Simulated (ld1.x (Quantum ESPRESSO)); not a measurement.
# As: generating and testing a TM potential, part 2 of 2

Task: generate the file, and judge it by its errors in other configurations, its logarithmic derivatives, its ghosts and its cutoff.

ld1.x (Quantum ESPRESSO) 7.5; PBE, scalar-relativistic. The steps go on from the part before.

### Step 3. Transferability test

As.test.in

```
 &input
   title='As', zed=33., rel=1, dft='PBE', iswitch=2,
   config='[Ar] 3d10 4s1.5 4p3.5'
 /
 &test
   file_pseudo='As.UPF', nconf=8,
   configts(1)='3d10 4s1.5 4p3.5',
   configts(2)='3d10 4s2 4p3',
   configts(3)='3d10 4s2 4p2',
   configts(4)='3d10 4s2 4p1',
   configts(5)='3d10 4s1 4p3',
   configts(6)='3d10 4s1 4p0',
   configts(7)='3d9 4s2 4p3',
   configts(8)='3d10 4s0 4p5'
 /
```

Started as:

```console
$ ld1.x < As.test.in > As.test.out
```

As.test.out, the pseudopotential blocks, each with the warnings that came before it:

```text
     ---------------------- Testing the pseudopotential ----------------------

     As
     scalar relativistic calculation

     atomic number is 33.00   valence charge is 15.00
     dft =PBE   lsd =0 sic =0 latt =0  beta=0.20 tr2=1.0E-14
     mesh =1209 r(mesh) =  99.83237 xmin = -7.00 dx = 0.01250

     n l     nl             e AE (Ry)        e PS (Ry)    De AE-PS (Ry)
     3 2     3D   1(10.00)       -3.04902       -3.04903        0.00001
     1 0     4S   1( 1.50)       -1.09822       -1.09822        0.00000
     2 1     4P   1( 3.50)       -0.40594       -0.40594       -0.00000

     eps = 6.2E-15  iter = 13

     Etot =   -4521.272907 Ry,   -2260.636453 Ha,  -61515.051693 eV
     Etotps =  -241.317836 Ry,    -120.658918 Ha,   -3283.296420 eV

     Ekin =     245.190999 Ry,     122.595499 Ha,    3335.993487 eV
     Encl =    -322.545368 Ry,    -161.272684 Ha,   -4388.453289 eV
     Ehrt =     186.087073 Ry,      93.043536 Ha,    2531.843603 eV
     Ecxc =     -60.269424 Ry,     -30.134712 Ha,    -820.007288 eV
     (Ecc =     -25.812401 Ry,     -12.906201 Ha,    -351.195609 eV)
     Epseu=    -289.781116 Ry,    -144.890558 Ha,   -3942.672932 eV

     ---------------------- End of pseudopotential test ----------------------

     ---------------------- Testing the pseudopotential ----------------------

     As
     scalar relativistic calculation

     atomic number is 33.00   valence charge is 15.00
     dft =PBE   lsd =0 sic =0 latt =0  beta=0.20 tr2=1.0E-14
     mesh =1209 r(mesh) =  99.83237 xmin = -7.00 dx = 0.01250

     n l     nl             e AE (Ry)        e PS (Ry)    De AE-PS (Ry)
     3 2     3D   1(10.00)       -2.98741       -2.98531       -0.00210
     1 0     4S   1( 2.00)       -1.06528       -1.06516       -0.00012
     2 1     4P   1( 3.00)       -0.38182       -0.38185        0.00003

     eps = 4.0E-15  iter = 13

     Etot =   -4521.616832 Ry,   -2260.808416 Ha,  -61519.731037 eV
     Etotps =  -241.661752 Ry,    -120.830876 Ha,   -3287.975632 eV
     dEtot_ae =      -0.343925 Ry
     dEtot_ps =      -0.343916 Ry,   Delta E=      -0.000010 Ry

     Ekin =     244.766380 Ry,     122.383190 Ha,    3330.216249 eV
     Encl =    -323.448193 Ry,    -161.724097 Ha,   -4400.736861 eV
     Ehrt =     186.876434 Ry,      93.438217 Ha,    2542.583413 eV
     Ecxc =     -60.326965 Ry,     -30.163483 Ha,    -820.790178 eV
     (Ecc =     -25.812401 Ry,     -12.906201 Ha,    -351.195609 eV)
     Epseu=    -289.529407 Ry,    -144.764703 Ha,   -3939.248255 eV

     ---------------------- End of pseudopotential test ----------------------

     ---------------------- Testing the pseudopotential ----------------------

     As
     scalar relativistic calculation

     atomic number is 33.00   valence charge is 15.00
     dft =PBE   lsd =0 sic =0 latt =0  beta=0.20 tr2=1.0E-14
     mesh =1209 r(mesh) =  99.83237 xmin = -7.00 dx = 0.01250

     n l     nl             e AE (Ry)        e PS (Ry)    De AE-PS (Ry)
     3 2     3D   1(10.00)       -3.70427       -3.69788       -0.00639  !
     1 0     4S   1( 2.00)       -1.71657       -1.71636       -0.00021
     2 1     4P   1( 2.00)       -0.98044       -0.98047        0.00003

     eps = 4.6E-15  iter = 16

     Etot =   -4520.944389 Ry,   -2260.472195 Ha,  -61510.581986 eV
     Etotps =  -240.989175 Ry,    -120.494587 Ha,   -3278.824760 eV
     dEtot_ae =       0.328517 Ry
     dEtot_ps =       0.328661 Ry,   Delta E=      -0.000144 Ry

     Ekin =     244.451046 Ry,     122.225523 Ha,    3325.925921 eV
     Encl =    -312.697910 Ry,    -156.348955 Ha,   -4254.471798 eV
     Ehrt =     176.802264 Ry,      88.401132 Ha,    2405.517343 eV
     Ecxc =     -59.826504 Ry,     -29.913252 Ha,    -813.981054 eV
     (Ecc =     -25.812401 Ry,     -12.906201 Ha,    -351.195609 eV)
     Epseu=    -289.718071 Ry,    -144.859036 Ha,   -3941.815171 eV

     ---------------------- End of pseudopotential test ----------------------

     ---------------------- Testing the pseudopotential ----------------------

     As
     scalar relativistic calculation

     atomic number is 33.00   valence charge is 15.00
     dft =PBE   lsd =0 sic =0 latt =0  beta=0.20 tr2=1.0E-14
     mesh =1209 r(mesh) =  99.83237 xmin = -7.00 dx = 0.01250

     n l     nl             e AE (Ry)        e PS (Ry)    De AE-PS (Ry)
     3 2     3D   1(10.00)       -4.55237       -4.53807       -0.01430  !
     1 0     4S   1( 2.00)       -2.45831       -2.45793       -0.00037
     2 1     4P   1( 1.00)       -1.66610       -1.66598       -0.00012

     eps = 1.9E-16  iter =  9

     Etot =   -4519.627442 Ry,   -2259.813721 Ha,  -61492.664003 eV
     Etotps =  -239.672060 Ry,    -119.836030 Ha,   -3260.904497 eV
     dEtot_ae =       1.645465 Ry
     dEtot_ps =       1.645776 Ry,   Delta E=      -0.000311 Ry

     Ekin =     244.007544 Ry,     122.003772 Ha,    3319.891759 eV
     Encl =    -300.012228 Ry,    -150.006114 Ha,   -4081.874303 eV
     Ehrt =     165.711967 Ry,      82.855984 Ha,    2254.626176 eV
     Ecxc =     -59.251626 Ry,     -29.625813 Ha,    -806.159436 eV
     (Ecc =     -25.812401 Ry,     -12.906201 Ha,    -351.195609 eV)
     Epseu=    -290.127718 Ry,    -145.063859 Ha,   -3947.388693 eV

     ---------------------- End of pseudopotential test ----------------------

     BEWARE! Errors in PS-KS equations
     ---------------------- Testing the pseudopotential ----------------------

     As
     scalar relativistic calculation

     atomic number is 33.00   valence charge is 15.00
     dft =PBE   lsd =0 sic =0 latt =0  beta=0.20 tr2=1.0E-14
     mesh =1209 r(mesh) =  99.83237 xmin = -7.00 dx = 0.01250

     n l     nl             e AE (Ry)        e PS (Ry)    De AE-PS (Ry)
     3 2     3D   1(10.00)       -3.82638       -3.82552       -0.00086
     1 0     4S   1( 1.00)       -1.78309       -1.78340        0.00030
     2 1     4P   1( 3.00)       -1.03360       -1.03365        0.00005

     eps = 2.2E-15  iter =  9

     Etot =   -4520.201533 Ry,   -2260.100767 Ha,  -61500.474919 eV
     Etotps =  -240.246281 Ry,    -120.123141 Ha,   -3268.717173 eV
     dEtot_ae =       1.071373 Ry
     dEtot_ps =       1.071555 Ry,   Delta E=      -0.000182 Ry

     Ekin =     245.358103 Ry,     122.679051 Ha,    3338.267050 eV
     Encl =    -310.914475 Ry,    -155.457237 Ha,   -4230.206933 eV
     Ehrt =     175.259472 Ry,      87.629736 Ha,    2384.526589 eV
     Ecxc =     -59.704636 Ry,     -29.852318 Ha,    -812.322959 eV
     (Ecc =     -25.812401 Ry,     -12.906201 Ha,    -351.195609 eV)
     Epseu=    -290.244744 Ry,    -145.122372 Ha,   -3948.980920 eV

     ---------------------- End of pseudopotential test ----------------------

     BEWARE! Errors in PS-KS equations
     Warning: n=3, l=2 expected 0 nodes, found 1
     ---------------------- Testing the pseudopotential ----------------------

     As
     scalar relativistic calculation

     atomic number is 33.00   valence charge is 15.00
     dft =PBE   lsd =0 sic =0 latt =0  beta=0.20 tr2=1.0E-14
     mesh =1209 r(mesh) =  99.83237 xmin = -7.00 dx = 0.01250

     n l     nl             e AE (Ry)        e PS (Ry)    De AE-PS (Ry)
     3 2     3D   1(10.00)       -6.65894       -6.62845       -0.03050  !
     1 0     4S   1( 1.00)       -4.18762       -4.18910        0.00148
     2 1     4P   1( 0.00)       -3.27438       -3.27353       -0.00085

     eps = 1.6E-15  iter =  7

     Etot =   -4513.868824 Ry,   -2256.934412 Ha,  -61414.314022 eV
     Etotps =  -233.912979 Ry,    -116.956490 Ha,   -3182.548210 eV
     dEtot_ae =       7.404082 Ry
     dEtot_ps =       7.404857 Ry,   Delta E=      -0.000775 Ry

     Ekin =     243.960946 Ry,     121.980473 Ha,    3319.257768 eV
     Encl =    -268.722266 Ry,    -134.361133 Ha,   -3656.152686 eV
     Ehrt =     141.035980 Ry,      70.517990 Ha,    1918.892264 eV
     Ecxc =     -57.894407 Ry,     -28.947203 Ha,    -787.693531 eV
     (Ecc =     -25.812401 Ry,     -12.906201 Ha,    -351.195609 eV)
     Epseu=    -292.293233 Ry,    -146.146616 Ha,   -3976.852025 eV

     ---------------------- End of pseudopotential test ----------------------

     ---------------------- Testing the pseudopotential ----------------------

     As
     scalar relativistic calculation

     atomic number is 33.00   valence charge is 15.00
     dft =PBE   lsd =0 sic =0 latt =0  beta=0.20 tr2=1.0E-14
     mesh =1209 r(mesh) =  99.83237 xmin = -7.00 dx = 0.01250

     n l     nl             e AE (Ry)        e PS (Ry)    De AE-PS (Ry)
     3 2     3D   1( 9.00)       -4.53032       -4.62993        0.09961  !
     1 0     4S   1( 2.00)       -1.92242       -1.92429        0.00187
     2 1     4P   1( 3.00)       -1.11857       -1.11198       -0.00659  !

     eps = 4.5E-15  iter = 17

     Etot =   -4517.880920 Ry,   -2258.940460 Ha,  -61468.901362 eV
     Etotps =  -237.875297 Ry,    -118.937648 Ha,   -3236.458286 eV
     dEtot_ae =       3.391987 Ry
     dEtot_ps =       3.442539 Ry,   Delta E=      -0.050553 Ry

     Ekin =     229.426943 Ry,     114.713472 Ha,    3121.512586 eV
     Encl =    -306.966588 Ry,    -153.483294 Ha,   -4176.493197 eV
     Ehrt =     167.023471 Ry,      83.511735 Ha,    2272.470087 eV
     Ecxc =     -58.142176 Ry,     -29.071088 Ha,    -791.064600 eV
     (Ecc =     -25.812401 Ry,     -12.906201 Ha,    -351.195609 eV)
     Epseu=    -269.216947 Ry,    -134.608473 Ha,   -3662.883162 eV

     ---------------------- End of pseudopotential test ----------------------

     BEWARE! Errors in PS-KS equations
     ---------------------- Testing the pseudopotential ----------------------

     As
     scalar relativistic calculation

     atomic number is 33.00   valence charge is 15.00
     dft =PBE   lsd =0 sic =0 latt =0  beta=0.20 tr2=1.0E-14
     mesh =1209 r(mesh) =  99.83237 xmin = -7.00 dx = 0.01250

     n l     nl             e AE (Ry)        e PS (Ry)    De AE-PS (Ry)
     3 2     3D   1(10.00)       -3.22368       -3.23222        0.00855  !
     1 0     4S   1( 0.00)       -1.18898       -1.18977        0.00079
     2 1     4P   1( 5.00)       -0.47285       -0.47289        0.00005

     eps = 9.2E-15  iter =  9

     Etot =   -4520.216237 Ry,   -2260.108119 Ha,  -61500.674977 eV
     Etotps =  -240.260590 Ry,    -120.130295 Ha,   -3268.911855 eV
     dEtot_ae =       1.056669 Ry
     dEtot_ps =       1.057246 Ry,   Delta E=      -0.000577 Ry

     Ekin =     246.534380 Ry,     123.267190 Ha,    3354.271115 eV
     Encl =    -319.990125 Ry,    -159.995062 Ha,   -4353.687440 eV
     Ehrt =     183.859944 Ry,      91.929972 Ha,    2501.541972 eV
     Ecxc =     -60.111462 Ry,     -30.055731 Ha,    -817.858107 eV
     (Ecc =     -25.812401 Ry,     -12.906201 Ha,    -351.195609 eV)
     Epseu=    -290.553326 Ry,    -145.276663 Ha,   -3953.179394 eV

     ---------------------- End of pseudopotential test ----------------------
```

3 tests gave no usable energy difference (3d10 4s1 4p3; 3d10 4s1 4p0; 3d10 4s0 4p5).

Excitation and ionisation energies from 3d10 4s1.5 4p3.5, with the error of the potential. The frozen-core shift comes from a second all-electron run, not shown, with the core orbitals held at their reference shape; it is that run's ΔE less the relaxed one.

```tsv
valence configuration	charge	ΔE all-electron (eV)	error AE − PS (meV)	frozen-core shift (meV)
3d10 4s2 4p3	0	-4.679	-0.1	n/a
3d10 4s2 4p2	+1	4.470	-2.0	+0.7
3d10 4s2 4p1	+2	22.388	-4.2	+2.9
3d9 4s2 4p3	+1	46.150	-688	n/a
```

### Step 4. Scattering by logarithmic derivatives

Taken from the files of the generation run. The phase is arctan(r·u′/u) with u = r·R, unwrapped, with energies in Ry. A pole is an energy at which the radial function vanishes at the test radius. The pseudo phase is shifted by a multiple of π to meet the all-electron one at the reference energy. Levels narrower than the energy grid can be missing from the poles. The last column is the largest difference on the grid between −1 and +1 Ry.

```tsv
channel	radius (bohr)	reference (Ry)	poles AE	poles PS	window around the reference with phases within 0.05 rad (Ry)	largest difference near zero (rad)
s	1.91	-1.10	1.99	1.85	below 4.3	0.007
p	1.91	-0.41	3.66	3.80	the whole range	0.002
d	1.91	-3.05	-2.96	-2.95	below -0.1	0.175
```

Phases (rad) along the scan:

```csv
E (Ry),d AE,d PS,s AE,s PS
-5.00,1.327,1.329,1.260,1.258
-4.48,1.307,1.310,1.227,1.225
-3.96,1.273,1.278,1.183,1.180
-3.44,1.169,1.177,1.119,1.116
-2.92,-1.619,-1.616,1.019,1.015
-2.40,-1.801,-1.794,0.842,0.838
-1.88,-1.854,-1.842,0.483,0.480
-1.36,-1.897,-1.880,-0.200,-0.201
-0.84,-1.947,-1.920,-0.848,-0.849
-0.32,-2.010,-1.969,-1.176,-1.179
0.20,-2.102,-2.032,-1.342,-1.346
0.72,-2.246,-2.120,-1.440,-1.445
1.24,-2.501,-2.252,-1.505,-1.512
1.76,-2.967,-2.465,-1.553,-1.563
2.28,-3.595,-2.818,-1.591,-1.605
2.80,-4.051,-3.321,-1.624,-1.643
3.32,-4.300,-3.791,-1.655,-1.680
3.84,-4.441,-4.097,-1.684,-1.719
4.36,-4.532,-4.281,-1.714,-1.766
4.88,-4.595,-4.397,-1.747,-1.826
```

### Step 5. Cutoff and ghost test in a Bessel basis

This step uses the generator's waves and projectors in a separate script. Basis: spherical Bessel functions vanishing at 20 bohr, q² up to the cutoff; potential fixed at the reference.

All-electron valence levels (Ry): 4p -0.4059, 3d -3.0490, 4s -1.0982. The lowest levels of each channel (Ry) by cutoff; the last column sums, over occupied levels, occupation times the distance from the level at 400 Ry. A positive value at high cutoff is not a bound level.

| cutoff (Ry) | p #1 | d #1 | s #1 | f #1 | Σ f·Δε (mRy) |
| --- | --- | --- | --- | --- | --- |
| 8 | -0.3902 | 0.0595 | -1.0156 | 0.1132 | 31264.5 |
| 25 | -0.4057 | 0.0593 | -1.0873 | 0.1132 | 31100.1 |
| 50 | -0.4059 | 0.0572 | -1.0973 | 0.1132 | 31063.5 |
| 100 | -0.4059 | -2.5055 | -1.0981 | 0.1132 | 5434.9 |
| 180 | -0.4059 | -3.0476 | -1.0982 | 0.1132 | 14.7 |
| 200 | -0.4059 | -3.0481 | -1.0982 | 0.1132 | 8.8 |
| 400 | -0.4059 | -3.0490 | -1.0982 | 0.1132 | 0.0 |

The sum stays within 10 mRy from 200 Ry and within 1 mRy only somewhere over 300 Ry. The sum leaves out empty levels, which can need more. Ghost test: no level below the all-electron spectrum of its channel (p, d, s, f tested).

### Step 6. Outcome

What follows sums up all 2 parts.

```
                                                quantity                                         value
               cutoffs for 10 and 1 mRy, occupied levels                        200 Ry and over 300 Ry
                                            bound ghosts                                    none found
                            largest test error (AE − PS)  -688 meV, for 3d9 4s2 4p3 (3 tests unsolved)
largest phase difference near zero energy, channels read                                     0.175 rad
```

In words: The worst unpolarised test, 3d9 4s2 4p3, is off by 688 meV on 46.2 eV; by total energies transferability rates as poor. That test lies far up in energy; among those under 40 eV, nearer to bonding, the largest error is 4.2 meV. The potential is very hard: the looser tolerance needs 200 Ry. The tighter tolerance needs over 300 Ry, and converged work needs a cutoff nearer that. The slowest occupied level is 3d: taken alone it needs 200 Ry to come within 1 mRy, against 50 Ry for 4s. It is free of bound ghosts as far as tested. Near zero energy the largest phase difference among the channels read is 0.18 rad, in the d channel. These are tests on the free atom; a crystal test is still owed.

The run behind this took 2.6 s (wall time) on one thread of Arm Neoverse V1. The machine was shared with other jobs.
